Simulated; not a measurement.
# Mo16Cl: the cost of one run

Program: an electronic-structure code. Level of theory: DFT PBE, scalar-relativistic, plane waves, PAW. These are calculated values, not measurements.

The COD entry's cell or inner coordinates are ideal or old and differ from later refinements, so a difference from it is no clean test against experiment.

3 further runs of the same task are left out: 3 set aside as unsound or not needed.

## Step 1: Starting point

The structure is cubic, space group Im-3m (No. 229). The conventional cell has a = 3.160 Å, b = 3.160 Å, c = 3.160 Å, α = 90.00°, β = 90.00°, γ = 90.00°. Around Mo (site symmetry m-3m) lie 8 Mo at 2.74 Å.

As a file:

```
CELL_PARAMETERS angstrom
-1.58023 1.58023 1.58023
1.58023 -1.58023 1.58023
1.58023 1.58023 -1.58023
ATOMIC_POSITIONS crystal
Mo 0.00000 0.00000 0.00000
```

It is the result of an earlier relaxation at this level (volume 15.78 Å³/atom; gap on the mesh: none (metal)).

## Step 4: Plan of the scan

Atoms count from 1 in the order of the input.

Cl is moved over the surface cell; relaxed at each place: the height of the adsorbate's atoms; substrate rigid; the origin of the map has the adsorbate above Mo13.

- position of Cl17 along the first surface vector, from above Mo13: 8 values from 0.000 to 0.875, periodic
- position of Cl17 along the second surface vector, from above Mo13: 8 values from 0.000 to 0.875, periodic

Relaxed at each point: the height of the adsorbate's atoms; substrate rigid. Points are written as (first, second).

The two vectors of the plane (Å): (3.160, 0.000, 0.000); (0.000, 3.160, 0.000).

(The set-up runs are not shown.)

## Step 5: The run at (2/8, 2/8) of the map's two axes

Contents of input.yaml:

```yaml
crystal:
  lattice:
    - [6.320935748, 0.0, 0.0]
    - [0.0, 6.320935748, 0.0]
    - [0.0, 0.0, 20.0883894095]
  atoms:
    - { symbol: Mo, position: [0.25, 0.25, 0.1991199951] }
    - { symbol: Mo, position: [0.25, 0.75, 0.1991199951] }
    - { symbol: Mo, position: [0.75, 0.25, 0.1991199951] }
    - { symbol: Mo, position: [0.75, 0.75, 0.1991199951] }
    - { symbol: Mo, position: [0.0, 0.0, 0.2777840384] }
    - { symbol: Mo, position: [0.0, 0.5, 0.2777840384] }
    - { symbol: Mo, position: [0.5, 0.0, 0.2777840384] }
    - { symbol: Mo, position: [0.5, 0.5, 0.2777840384] }
    - { symbol: Mo, position: [0.25, 0.25, 0.3589730486] }
    - { symbol: Mo, position: [0.25, 0.75, 0.3589730486] }
    - { symbol: Mo, position: [0.75, 0.25, 0.3589730486] }
    - { symbol: Mo, position: [0.75, 0.75, 0.3589730486] }
    - { symbol: Mo, position: [0.0, 0.0, 0.4275300142] }
    - { symbol: Mo, position: [0.0, 0.5, 0.4275300142] }
    - { symbol: Mo, position: [0.5, 0.0, 0.4275300142] }
    - { symbol: Mo, position: [0.5, 0.5, 0.4275300142] }
    - { symbol: Cl, position: [0.125, 0.125, 0.5319618109] }
basis:
  ecutwfc: 420
kpoints:
  mp_grid: { grid: [4, 4, 1] }
hamiltonian:
  xc: pbe
  pseudopotentials: { kind: paw, paw: { folder: soft_1 } }
scf:
  occupations: { method: gaussian, width: 0.1 }
output:
  forces: true
  eigenvalues: true
relax:
  adjacent_minimum: "off"
  f_tol: 0.025
  max_steps: 16
  constraints:
    - { sites: [0, 1, 2, 3, 4, 5, 6, 7, 8, 9, 10, 11, 12, 13, 14, 15] }
    - { sites: [16], fix: xy }
efield:
  axis: 3
  dipole_correction: true
  ramp_width: 0.04
```

Launch:

```console
> dft run input.yaml --threads 4 --pin off --max-ram 12288MiB --backend cpu --events-out ev --progress --plain --runs-dir out
```

What time and memory should one allow on 4 threads of Arm Neoverse N1, shared host?

About 86 s, with a peak of 2.4 GiB.
